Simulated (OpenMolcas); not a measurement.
**doublet C2H5FOSi+ at 6 levels**

We compute a comparison of 6 runs (UHF/STO-3G, UHF/3-21G, U-revPBE/def2-SVP, UBLYP/def2-SVP, UM06-2X/def2-SVP, UPBE0/def2-SVP) of doublet C2H5FOSi+. 

The results are computed with OpenMolcas 26.06.

### Step 1. The molecule

C2H5FOSi+: 10 atoms, total charge +1, spin state doublet. As SMILES of the parent species, `FC1CO[SiH2]1`. The shape is that of a PBE0-D4/def2-TZVP optimisation. That shape belongs to the parent species and isn't relaxed for this state.

Bond lengths: F1–C2 1.381 Å, C2–C3 1.541 Å, C3–O4 1.445 Å, C2–Si5 1.901 Å, O4–Si5 1.669 Å, C2–H6 1.092 Å, C3–H7 1.094 Å, C3–H8 1.093 Å, Si5–H9 1.486 Å, Si5–H10 1.485 Å. Some angles: F1–C2–C3 113.3°, F1–C2–Si5 118.4°, C3–C2–Si5 82.8°, C2–C3–O4 101.7°, C3–O4–Si5 94.5°, C2–Si5–O4 80.7°, F1–C2–H6 108.1°, C3–C2–H6 113.6°, Si5–C2–H6 118.8°, C2–C3–H7 110.5°.

### Step 2. The energy at UHF/STO-3G (run 1)

Input file job.inp:

```
&GATEWAY
 BasLib=$CurrDir
 Coord
 10
 angstrom
 F       -1.820400      -0.327800      -0.810900
 C       -0.876100      -0.083100       0.166900
 C        0.290700      -1.089800       0.153300
 O        1.429900      -0.216400      -0.011900
 Si       0.510300       1.162100      -0.206800
 H       -1.390500      -0.023800       1.127800
 H        0.197300      -1.773400      -0.695500
 H        0.400800      -1.665100       1.076000
 H        0.820800       2.228700       0.780400
 H        0.520200       1.737300      -1.576300
 Basis=STO-3G
 Group=NoSym

&SEWARD

&SCF
 UHF
 Charge=1
 Spin=2
 Thresholds=1e-10 1e-07 1e-07 1e-05
 PrOrbitals=1
```

The basis set STO-3G is read from a file made from the Basis Set Exchange's data (not shown).

On the command line:

```sh
$ export MOLCAS_MEM=1860
$ pymolcas job.inp > job.log
```

Output:

```text
--- Start Module: gateway ---
[...]
--- Stop Module: gateway /rc=_RC_ALL_IS_WELL_ ---
--- Start Module: seward ---
[...]
      Basis functions           34
--- Stop Module: seward /rc=_RC_ALL_IS_WELL_ ---
[...]
--- Start Module: scf ---
[...]
       Convergence after  25 Iterations
[...]
::    Total SCF energy                               -534.9863046094
[...]
      Total spin, S                                     0.5043432448
[...]
      Total electronic charge=   47.000000
      Total            charge=    1.000000
[...]
      Dipole Moment (debye):
      Origin of the operator (angstrom)=   -0.0425    0.1006   -0.1828
                   X=  3.2485E+00               Y=  6.3317E-01               Z=  1.2050E+00           Total=  3.5221E+00
      Center of Charge (angstrom)
[...]
--- Stop Module: scf /rc=_RC_ALL_IS_WELL_ ---
[...]
```

Run time: 2.9 s. Hardware: 1 thread of Intel Xeon Platinum 8259CL at 2.50GHz (Skylake/Cascade Lake), shared host; peak memory 0.37 GiB.

### Step 3. The energy at UHF/3-21G (run 2)

Input file input.xyz:

```xyz
10

F     -1.820400    -0.327800    -0.810900
C     -0.876100    -0.083100     0.166900
C      0.290700    -1.089800     0.153300
O      1.429900    -0.216400    -0.011900
Si     0.510300     1.162100    -0.206800
H     -1.390500    -0.023800     1.127800
H      0.197300    -1.773400    -0.695500
H      0.400800    -1.665100     1.076000
H      0.820800     2.228700     0.780400
H      0.520200     1.737300    -1.576300
```

Input file test.input:

```
>>> EXPORT MOLCAS_PRINT=2

&GATEWAY
 BasLib=$CurrDir
 Coord=input.xyz
 Basis=3-21G
 Group=NoSym

&SEWARD

&SCF
 UHF
 Charge=1
 Spin=2
 Thresholds=1e-10 1e-07 1e-07 1e-05
 PrOrbitals=1
```

The basis set 3-21G is read from a file made from the Basis Set Exchange's data (not shown).

On the command line:

```sh
$ export MOLCAS_MEM=1860
$ pymolcas test.input > test.log
```

Output:

```text
--- Start Module: gateway ---
[...]
--- Stop Module: gateway /rc=_RC_ALL_IS_WELL_ ---
--- Start Module: seward ---
[...]
      Basis functions           59
--- Stop Module: seward /rc=_RC_ALL_IS_WELL_ ---
[...]
--- Start Module: scf ---
[...]
       Convergence after  29 Iterations
[...]
::    Total SCF energy                               -538.5956295448
[...]
      Total spin, S                                     0.5056685728
[...]
      Total electronic charge=   47.000000
      Total            charge=    1.000000
[...]
      Dipole Moment (debye):
      Origin of the operator (angstrom)=   -0.0425    0.1006   -0.1828
                   X=  2.9675E+00               Y=  2.8322E-01               Z=  1.9614E+00           Total=  3.5684E+00
      Center of Charge (angstrom)
[...]
--- Stop Module: scf /rc=_RC_ALL_IS_WELL_ ---
[...]
```

Run time: 5.4 s. Hardware: 1 thread of Intel Xeon Platinum 8259CL at 2.50GHz (Skylake/Cascade Lake), shared host; peak memory 0.39 GiB.

Run 3 isn't shown in full; the table further down has it.

### Step 4. The energy at UBLYP/def2-SVP (run 4)

Input file coord.xyz:

```xyz
10

F     -1.820400    -0.327800    -0.810900
C     -0.876100    -0.083100     0.166900
C      0.290700    -1.089800     0.153300
O      1.429900    -0.216400    -0.011900
Si     0.510300     1.162100    -0.206800
H     -1.390500    -0.023800     1.127800
H      0.197300    -1.773400    -0.695500
H      0.400800    -1.665100     1.076000
H      0.820800     2.228700     0.780400
H      0.520200     1.737300    -1.576300
```

Input file test.input:

```
&GATEWAY
  BasLib
  $CurrDir
  Coord
  coord.xyz
  Basis
  def2-SVP
  Group
  NoSym

&SEWARD
  GridInput
  Grid=UltraFine
  End of Grid

&SCF
  UHF
  Charge
  1
  Spin
  2
  KSDFT
  BLYP
  Thresholds
  1e-10 1e-07 1e-07 1e-05
  PrOrbitals
  1 2
```

The basis set def2-SVP is read from a file made from the Basis Set Exchange's data (not shown).

On the command line:

```sh
$ export MOLCAS_MEM=1860
$ pymolcas test.input > test.log
```

Output:

```text
--- Start Module: gateway ---
[...]
--- Stop Module: gateway /rc=_RC_ALL_IS_WELL_ ---
--- Start Module: seward ---
[...]
      Basis functions           99
--- Stop Module: seward /rc=_RC_ALL_IS_WELL_ ---
[...]
--- Start Module: scf ---
[...]
       Convergence after  36 Iterations
[...]
::    Total KS-DFT energy                            -543.0516771678
[...]
      Total spin, S                                     0.5011514537
[...]
      Total electronic charge=   47.000000
      Total            charge=    1.000000
[...]
      Dipole Moment (debye):
      Origin of the operator (angstrom)=   -0.0425    0.1006   -0.1828
                   X=  3.4414E-01               Y=  5.1219E-01               Z=  1.2400E+00           Total=  1.3850E+00
      Center of Charge (angstrom)
[...]
--- Stop Module: scf /rc=_RC_ALL_IS_WELL_ ---
[...]
```

It took 2.5 min on 1 thread of Intel Xeon Platinum 8259CL at 2.50GHz (Skylake/Cascade Lake), shared host; peak memory 0.55 GiB.

Run 5 isn't shown in full; the table further down has it.

### Step 5. The energy at UPBE0/def2-SVP (run 6)

Input file test.inp:

```
&GATEWAY
 BasLib = $CurrDir
 Coord
 10
 angstrom
 F       -1.820400      -0.327800      -0.810900
 C       -0.876100      -0.083100       0.166900
 C        0.290700      -1.089800       0.153300
 O        1.429900      -0.216400      -0.011900
 Si       0.510300       1.162100      -0.206800
 H       -1.390500      -0.023800       1.127800
 H        0.197300      -1.773400      -0.695500
 H        0.400800      -1.665100       1.076000
 H        0.820800       2.228700       0.780400
 H        0.520200       1.737300      -1.576300
 Basis = def2-SVP
 Group = NoSym

&SEWARD
 GridInput
 Grid=UltraFine
 End of Grid

&SCF
 UHF
 Charge = 1
 Spin = 2
 KSDFT = PBE0
 Thresholds = 1e-10 1e-07 1e-07 1e-05
 PrOrbitals = 1
```

The basis set def2-SVP is read from a file made from the Basis Set Exchange's data (not shown).

On the command line:

```sh
$ export MOLCAS_MEM=1860
$ pymolcas test.inp > test.log
```

Output:

```text
--- Start Module: gateway ---
[...]
--- Stop Module: gateway /rc=_RC_ALL_IS_WELL_ ---
--- Start Module: seward ---
[...]
      Basis functions           99
--- Stop Module: seward /rc=_RC_ALL_IS_WELL_ ---
[...]
--- Start Module: scf ---
[...]
       Convergence after  26 Iterations
[...]
::    Total KS-DFT energy                            -542.7108937535
[...]
      Total spin, S                                     0.5034350189
[...]
      Total electronic charge=   47.000000
      Total            charge=    1.000000
[...]
      Dipole Moment (debye):
      Origin of the operator (angstrom)=   -0.0425    0.1006   -0.1828
                   X=  6.6350E-01               Y=  5.9075E-01               Z=  1.3855E+00           Total=  1.6458E+00
      Center of Charge (angstrom)
[...]
--- Stop Module: scf /rc=_RC_ALL_IS_WELL_ ---
[...]
```

It took 1.8 min on 1 thread of Intel Xeon Platinum 8259CL at 2.50GHz (Skylake/Cascade Lake), shared host; peak memory 0.55 GiB.

### Step 6. All runs side by side

```
run              level  integration grid  energy (Eh)  HOMO energy (eV)  LUMO energy (eV)   ⟨S²⟩  wall time
  1         UHF/STO-3G                 –  -534.986305            -15.38             -2.84  0.759      2.9 s
  2          UHF/3-21G                 –  -538.595630            -17.46             -6.88  0.761      5.4 s
  3  U-revPBE/def2-SVP         UltraFine  -542.977518            -13.10            -12.90  0.752    2.4 min
  4     UBLYP/def2-SVP         UltraFine  -543.051677            -13.00            -12.81  0.752    2.5 min
  5   UM06-2X/def2-SVP         UltraFine  -542.968668            -15.46            -11.79  0.759    3.2 min
  6     UPBE0/def2-SVP         UltraFine  -542.710894            -14.31            -12.47  0.757    1.8 min
```

### Step 7. What came out

```
                                 quantity          value
                      run 6: total energy  -542.71089 Eh
run 6: HOMO energy (highest over α and β)      -14.31 eV
 run 6: LUMO energy (lowest over α and β)      -12.47 eV
                              run 6: ⟨S²⟩          0.757
```

**Reading.** Totals of different functionals can't be ranked against each other. In run 1 the basis is minimal, so the values are rough. All runs together took 10 min, the longest 3.2 min.
